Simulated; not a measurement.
# doublet CH5AlFN+: levels of theory compared

Aim: a comparison of 6 runs (UB3LYP/6-31G*, U-r2SCAN/def2-SVP, U-r2SCAN0/def2-SVP, U-revPBE/def2-SVP, UB3LYP/def2-SVP, UBHLYP/def2-SVP) of doublet CH5AlFN+. 

The results are computed with an electronic-structure code.

122 further runs of the same task are left out: 122 set aside as unsound or not needed. Runs told in other sessions of the task aren't counted.

## (1) The structure to begin with

CH5AlFN+ has 9 atoms, charge +1, and is taken as a doublet. SMILES of the parent species: `C[NH][AlH][F]`. The coordinates come from a PBE0-D4/def2-TZVP relaxation. This is one conformer, not always the lowest. That shape belongs to the parent species and isn't relaxed for this state.

Bond lengths: C1–N2 1.448 Å, N2–Al3 1.758 Å, Al3–F4 1.652 Å, C1–H5 1.096 Å, C1–H6 1.093 Å, C1–H7 1.096 Å, N2–H8 1.009 Å, Al3–H9 1.571 Å. Some angles: C1–N2–Al3 127.2°, N2–Al3–F4 117.9°, C1–N2–H8 112.3°, Al3–N2–H8 120.5°, N2–C1–H5 112.3°, N2–C1–H6 110.0°, N2–C1–H7 112.3°, N2–Al3–H9 122.1°, F4–Al3–H9 120.1°, H5–C1–H6 107.1°.

## (2) The energy at UB3LYP/6-31G(d) (spherical functions) (run 1)

File input.yaml:

```yaml
crystal:
  periodic: [false, false, false]
  atoms:
    - {symbol: C, position_ang: [-0.498500, 0.834500, -0.836100]}
    - {symbol: N, position_ang: [-0.009500, -0.442400, -0.359300]}
    - {symbol: Al, position_ang: [0.650300, -0.801700, 1.230200]}
    - {symbol: F, position_ang: [1.143100, -2.349500, 1.529300]}
    - {symbol: H, position_ang: [-1.557500, 0.796500, -1.116400]}
    - {symbol: H, position_ang: [-0.401400, 1.589000, -0.050800]}
    - {symbol: H, position_ang: [0.064700, 1.198400, -1.703100]}
    - {symbol: H, position_ang: [-0.081000, -1.165900, -1.058800]}
    - {symbol: H, position_ang: [0.778300, 0.294800, 2.347800]}
basis:
  gaussian:
    orbitals: 6-31G_st_-spherical.json
total_charge: 1
magnetization:
  spin_polarized: true
  initial_magnetization: 1
hamiltonian:
  xc: {name: B3LYP}
accuracy: high
output:
  orbitals: {seedname: orbitals}
```

The basis set 6-31G* is read from a file made from the Basis Set Exchange's data (not shown).

Run with:

```bash
$ dft run input.yaml --threads 1 --pin off --max-ram 2610MiB --events-out events.jsonl --progress --plain --runs-dir runs
```

What it wrote:

```text
Warning: RAYON_NUM_THREADS=1 ignored (pool sized by the plan → 1); use --threads N
Functional definition: B3LYP
  name "B3LYP"
  parameter a0 = 0.2
  parameter ax = 0.72
  parameter ac = 0.81
  exchange = (1 - a0 - ax)*slater_x + ax*b88_x + a0*exact_x
  correlation = (1 - ac)*vwn_rpa_c + ac*lyp_c
1617 factors; integrals over basis functions are off by at most 8.6e-9 eV
mean field evaluation 1: about -11891.2782 eV, gradient 7.2e1 eV
mean field evaluation 2: about -11807.0367 eV, gradient 1.5e2 eV
mean field evaluation 4: about -11913.9262 eV, gradient 2.0e1 eV
mean field evaluation 8: about -11915.5332 eV, gradient 5.4e-1 eV
mean field evaluation 16: about -11915.6996 eV, gradient 8.3e-4 eV
mean field evaluation 32: about -11915.5120 eV, gradient 2.9e0 eV
mean field -11915.69959035 eV, -437.8938831940 hartree, gradient 2.4e-8 eV, S^2 0.753746; 2 other end points of the search recorded, 0 dependent functions left out
reference -11915.69963132 eV, -437.8938846996 hartree; 20, 19 occupied and 50, 51 virtual orbitals, 1617 factors
Total energy: -11915.69963132 eV, -437.8938846996 hartree
```

It took 11 s on 1 thread of Arm Neoverse V2, shared host; peak memory 0.32 GiB.

## (3) The energy at U-r2SCAN/def2-SVP (run 2)

File molecule.yaml:

```yaml
crystal:
  periodic: [false, false, false]
  atoms:
    - {symbol: C, position_ang: [-0.498500, 0.834500, -0.836100]}
    - {symbol: N, position_ang: [-0.009500, -0.442400, -0.359300]}
    - {symbol: Al, position_ang: [0.650300, -0.801700, 1.230200]}
    - {symbol: F, position_ang: [1.143100, -2.349500, 1.529300]}
    - {symbol: H, position_ang: [-1.557500, 0.796500, -1.116400]}
    - {symbol: H, position_ang: [-0.401400, 1.589000, -0.050800]}
    - {symbol: H, position_ang: [0.064700, 1.198400, -1.703100]}
    - {symbol: H, position_ang: [-0.081000, -1.165900, -1.058800]}
    - {symbol: H, position_ang: [0.778300, 0.294800, 2.347800]}
basis:
  gaussian:
    orbitals: def2-SVP
total_charge: 1
magnetization:
  spin_polarized: true
  initial_magnetization: 1
hamiltonian:
  xc: r2scan
accuracy: high
output: {orbitals: {seedname: orbitals}}
```

Run with:

```bash
$ dft run molecule.yaml --threads 1 --pin off --max-ram 2610MiB --events-out events.jsonl --progress --plain --runs-dir runs
```

What it wrote:

```text
Warning: RAYON_NUM_THREADS=1 ignored (pool sized by the plan → 1); use --threads N
Functional definition: r2SCAN
  name "r2SCAN"
  parameter k0 = 0.174
  parameter k1 = 0.065
  parameter a1 = 4.9479
  exchange = r2scan_x(k0 = k0, k1 = k1, a1 = a1)
  correlation = r2scan_c
1943 factors; integrals over basis functions are off by at most 8.1e-9 eV
mean field evaluation 1: about -11880.8995 eV, gradient 7.3e1 eV
mean field evaluation 2: about -11767.7954 eV, gradient 1.6e2 eV
mean field evaluation 4: about -11894.8713 eV, gradient 4.5e1 eV
mean field evaluation 8: about -11906.1297 eV, gradient 3.0e-1 eV
mean field evaluation 16: about -11906.1287 eV, gradient 5.6e-4 eV
mean field evaluation 32: about -11905.8897 eV, gradient 5.2e0 eV
mean field -11906.12868592 eV, -437.5421589436 hartree, gradient 1.0e-7 eV, S^2 0.755277; 1 other end points of the search recorded, 0 dependent functions left out
reference -11906.12868937 eV, -437.5421590706 hartree; 20, 19 occupied and 65, 66 virtual orbitals, 1943 factors
Total energy: -11906.12868937 eV, -437.5421590706 hartree
```

Wall time 22 s (1 thread of Arm Neoverse V2, shared host); peak memory 0.43 GiB.

Runs 3 to 4 aren't shown in full; the table further down has their settings and results.

## (4) A single-point energy at UB3LYP/def2-SVP (run 5)

Edit input.yaml of step 2 so:

```diff
@@ -13,12 +13,7 @@
 basis:
-  gaussian:
-    orbitals: 6-31G_st_-spherical.json
+  gaussian: {orbitals: def2-SVP}
 total_charge: 1
-magnetization:
-  spin_polarized: true
-  initial_magnetization: 1
-hamiltonian:
-  xc: {name: B3LYP}
+magnetization: {spin_polarized: true, initial_magnetization: 1}
+hamiltonian: {xc: {name: B3LYP}}
 accuracy: high
-output:
-  orbitals: {seedname: orbitals}
+output: {orbitals: {seedname: orbitals}}
```

Run with:

```bash
$ dft run input.yaml --threads 1 --pin off --max-ram 2610MiB --events-out events.jsonl --progress --plain --runs-dir runs
```

What it wrote, shortened:

```text
Warning: RAYON_NUM_THREADS=1 ignored (pool sized by the plan → 1); use --threads N
[... 7 set-up lines as earlier in the session ...]
1943 factors; integrals over basis functions are off by at most 8.1e-9 eV
mean field evaluation 1: about -11885.4255 eV, gradient 7.2e1 eV
mean field evaluation 2: about -11797.7100 eV, gradient 1.5e2 eV
mean field evaluation 4: about -11908.7461 eV, gradient 1.8e1 eV
mean field evaluation 8: about -11910.0140 eV, gradient 5.5e-1 eV
mean field evaluation 16: about -11910.1539 eV, gradient 8.3e-4 eV
mean field evaluation 32: about -11908.6472 eV, gradient 1.0e1 eV
mean field -11910.15393926 eV, -437.6900842754 hartree, gradient 2.5e-8 eV, S^2 0.753767; 2 other end points of the search recorded, 0 dependent functions left out
reference -11910.15398037 eV, -437.6900857863 hartree; 20, 19 occupied and 65, 66 virtual orbitals, 1943 factors
Total energy: -11910.15398037 eV, -437.6900857863 hartree
```

It took 14 s on 1 thread of Arm Neoverse V2, shared host; peak memory 0.39 GiB.

## (5) A single-point energy at UBHLYP/def2-SVP (run 6)

File molecule.yaml:

```yaml
crystal:
  periodic: [false, false, false]
  atoms:
    - symbol: C
      position_ang: [-0.498500, 0.834500, -0.836100]
    - symbol: "N"
      position_ang: [-0.009500, -0.442400, -0.359300]
    - symbol: Al
      position_ang: [0.650300, -0.801700, 1.230200]
    - symbol: F
      position_ang: [1.143100, -2.349500, 1.529300]
    - symbol: H
      position_ang: [-1.557500, 0.796500, -1.116400]
    - symbol: H
      position_ang: [-0.401400, 1.589000, -0.050800]
    - symbol: H
      position_ang: [0.064700, 1.198400, -1.703100]
    - symbol: H
      position_ang: [-0.081000, -1.165900, -1.058800]
    - symbol: H
      position_ang: [0.778300, 0.294800, 2.347800]
basis:
  gaussian:
    orbitals: def2-SVP
hamiltonian:
  xc: {name: BHLYP}
output: {orbitals: {seedname: orbitals}}
magnetization:
  spin_polarized: true
  initial_magnetization: 1
accuracy: high
total_charge: 1
```

Run with:

```bash
$ dft run molecule.yaml --threads 1 --pin off --max-ram 2610MiB --events-out events.jsonl --progress --plain --runs-dir runs
```

What it wrote:

```text
Warning: RAYON_NUM_THREADS=1 ignored (pool sized by the plan → 1); use --threads N
Functional definition: BHLYP
  name "BHLYP"
  parameter a = 0.5
  exchange = (1 - a)*b88_x + a*exact_x
  correlation = lyp_c
1943 factors; integrals over basis functions are off by at most 8.1e-9 eV
mean field evaluation 1: about -11888.8216 eV, gradient 6.0e1 eV
mean field evaluation 2: about -11867.3067 eV, gradient 9.1e1 eV
mean field evaluation 4: about -11906.8923 eV, gradient 5.6e0 eV
mean field evaluation 8: about -11907.1160 eV, gradient 5.5e-1 eV
mean field evaluation 16: about -11907.1214 eV, gradient 7.8e-4 eV
mean field -11907.12139535 eV, -437.5786403423 hartree, gradient 9.0e-8 eV, S^2 0.755647; 0 other end points of the search recorded, 0 dependent functions left out
reference -11907.12142334 eV, -437.5786413711 hartree; 20, 19 occupied and 65, 66 virtual orbitals, 1943 factors
Total energy: -11907.12142334 eV, -437.5786413711 hartree
```

It took 13 s on 1 thread of Arm Neoverse V2, shared host; peak memory 0.39 GiB.

## (6) Overview of the runs

| run | level | energy (Eh) | HOMO energy (eV) | LUMO energy (eV) | ⟨S²⟩ | wall time |
| --- | --- | --- | --- | --- | --- | --- |
| 1 | UB3LYP/6-31G* (spherical functions) | -437.893885 | -14.33 | -11.84 | 0.754 | 11 s |
| 2 | U-r2SCAN/def2-SVP | -437.542159 | -13.45 | -12.36 | 0.755 | 22 s |
| 3 | U-r2SCAN0/def2-SVP | -437.514701 | -14.80 | -11.19 | 0.756 | 25 s |
| 4 | U-revPBE/def2-SVP | -437.548303 | -13.06 | -12.67 | 0.753 | 12 s |
| 5 | UB3LYP/def2-SVP | -437.690086 | -14.33 | -11.93 | 0.754 | 14 s |
| 6 | UBHLYP/def2-SVP | -437.578641 | -15.95 | -10.21 | 0.756 | 13 s |

## (7) Summary of results

| quantity | value |
| --- | --- |
| run 6: total energy | -437.57864 Eh |
| run 6: HOMO energy (highest over α and β) | -15.95 eV |
| run 6: LUMO energy (lowest over α and β) | -10.21 eV |
| run 6: ⟨S²⟩ | 0.756 |

Totals of different functionals can't be ranked against each other. All runs together took 98 s, the longest 25 s.
